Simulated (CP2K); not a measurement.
Set up this calculation in CP2K 2026.2, as the native input.

```yaml
Task: band structure
Functional: LDA
Potentials_or_basis: GTH_POTENTIALS W GTH-PADE-q14, S GTH-PADE-q6; TZVP-MOLOPT-PBE-GTH basis
Density_cutoff: 6123 eV
k_mesh: 9 × 9 × 9
Occupations: fermi-dirac, width 0.05 eV
Spin: no spin polarisation
SCF_solver: diagonalisation with k points
Quickstep_method: GPW
EPS_DEFAULT: 1.0E-9
EPS_SCF: 1.0E-6
MAX_SCF: 100
SCF_GUESS: ATOMIC
k_points_reduced_by_the_point_group: yes
Mesh_centred_on_Gamma: yes
CHOLESKY: OFF
EPS_EIGVAL: 1.0E-7
MIXING_METHOD: BROYDEN_MIXING
MIXING_ALPHA: 0.4
NBUFFER: 8
NGRIDS: 4
Basis_sets: W TZVP-MOLOPT-PBE-GTH-q14, S TZVP-MOLOPT-PBE-GTH-q6
Potentials: W GTH-PADE-q14 of GTH_POTENTIALS, S GTH-PADE-q6 of GTH_POTENTIALS
ADDED_MOS: "[13]"
Points_a_segment_of_the_path_NPOINTS: 6
Bands_added_on_the_path: 2
REL_CUTOFF_Ry: 60 Ry
MIXING_BETA_1/bohr: 1.5 1/bohr
CUTOFF_of_the_grids: 450 Ry
```

Crystal: WS.

```
CELL_PARAMETERS angstrom
3.00789 0.00000 0.00000
0.00000 3.00789 0.00000
0.00000 0.00000 3.00789
ATOMIC_POSITIONS crystal
W 0.50000 0.50000 0.50000
S 0.00000 0.00000 0.00000
```

The cell was built by a generator and needn't be a form met in nature.

These files were run (other wordings do the same):

ws_bands.inp

```
&GLOBAL
  PROJECT ws_bands
  RUN_TYPE ENERGY_FORCE
  PRINT_LEVEL LOW
&END GLOBAL
&FORCE_EVAL
  METHOD QS
  STRESS_TENSOR ANALYTICAL
  &DFT
    BASIS_SET_FILE_NAME BASIS_MOLOPT_UZH
    POTENTIAL_FILE_NAME GTH_POTENTIALS
    &MGRID
      CUTOFF 450
      REL_CUTOFF 60
      NGRIDS 4
    &END MGRID
    &QS
      METHOD GPW
      EPS_DEFAULT 1.0E-9
    &END QS
    &KPOINTS
      SCHEME MONKHORST-PACK 9 9 9
      GAMMA_CENTERED T
      SYMMETRY T
      SYMMETRY_BACKEND SPGLIB
    &END KPOINTS
    &SCF
      SCF_GUESS ATOMIC
      EPS_SCF 1.0E-6
      MAX_SCF 100
      ADDED_MOS 13
      CHOLESKY OFF
      EPS_EIGVAL 1.0E-7
      &DIAGONALIZATION ON
        ALGORITHM STANDARD
      &END DIAGONALIZATION
      &MIXING ON
        METHOD BROYDEN_MIXING
        ALPHA 0.4
        BETA 1.5
        NBUFFER 8
      &END MIXING
      &SMEAR ON
        METHOD FERMI_DIRAC
        ELECTRONIC_TEMPERATURE [K] 580.226
      &END SMEAR
    &END SCF
    &XC
      &XC_FUNCTIONAL
        &LDA_X
        &END LDA_X
        &LDA_C_PW
        &END LDA_C_PW
      &END XC_FUNCTIONAL
    &END XC
    &PRINT
      &KPOINTS ON
      &END KPOINTS
      &MULLIKEN ON
      &END MULLIKEN
      &MO ON
        ENERGIES T
        OCCUPATION_NUMBERS T
        &EACH
          QS_SCF 0
        &END EACH
        ADD_LAST NUMERIC
      &END MO
      &LOWDIN ON
      &END LOWDIN
      &HIRSHFELD ON
        SHAPE_FUNCTION DENSITY
      &END HIRSHFELD
      &BAND_STRUCTURE
        FILE_NAME bands.bs
        ADDED_MOS 2
        &KPOINT_SET
          UNITS B_VECTOR
          NPOINTS 6
          SPECIAL_POINT GAMMA 0.00000000 0.00000000 0.00000000
          SPECIAL_POINT X 0.00000000 0.50000000 0.00000000
          SPECIAL_POINT M 0.50000000 0.50000000 0.00000000
          SPECIAL_POINT GAMMA 0.00000000 0.00000000 0.00000000
          SPECIAL_POINT R 0.50000000 0.50000000 0.50000000
          SPECIAL_POINT X 0.00000000 0.50000000 0.00000000
        &END KPOINT_SET
        &KPOINT_SET
          UNITS B_VECTOR
          NPOINTS 6
          SPECIAL_POINT M 0.50000000 0.50000000 0.00000000
          SPECIAL_POINT R 0.50000000 0.50000000 0.50000000
        &END KPOINT_SET
      &END BAND_STRUCTURE
    &END PRINT
  &END DFT
  &SUBSYS
    &CELL
      A 3.0078900000 0.0000000000 0.0000000000
      B 0.0000000000 3.0078900000 0.0000000000
      C 0.0000000000 0.0000000000 3.0078900000
      PERIODIC XYZ
    &END CELL
    &COORD
      SCALED
      W   0.5000000000 0.5000000000 0.5000000000
      S   0.0000000000 0.0000000000 0.0000000000
    &END COORD
    &KIND W
      BASIS_SET TZVP-MOLOPT-PBE-GTH-q14
      POTENTIAL GTH-PADE-q14
    &END KIND
    &KIND S
      BASIS_SET TZVP-MOLOPT-PBE-GTH-q6
      POTENTIAL GTH-PADE-q6
    &END KIND
    &PRINT
      &ATOMIC_COORDINATES ON
      &END ATOMIC_COORDINATES
      &CELL ON
      &END CELL
    &END PRINT
  &END SUBSYS
  &PRINT
    &FORCES ON
    &END FORCES
    &STRESS_TENSOR ON
    &END STRESS_TENSOR
  &END PRINT
&END FORCE_EVAL
```

Potentials or basis: GTH_POTENTIALS W GTH-PADE-q14, S GTH-PADE-q6; TZVP-MOLOPT-PBE-GTH basis.

Command:

```sh
$ OMP_NUM_THREADS=1 cp2k.psmp -i ws_bands.inp -o ws_bands.out
```

Results of the run:

The pressure is -44.9 GPa. The band gap on the k mesh is none (metal or under the smearing width) and the mulliken charges are W -4.04; S +4.04 e. The hirshfeld charges are W +0.06; S -0.06 e.

Caveat: Mulliken charges move with the basis; the pressure on the cell as given is tens of GPa; spin-orbit coupling is left out, which moves the levels of the heavy elements; the basis of atomic orbitals isn't converged, which shifts pressures, moduli and gaps.

Run time: 33 s on 1 thread of Arm Neoverse V2, with other jobs on the host, peak memory 0.27 GiB.
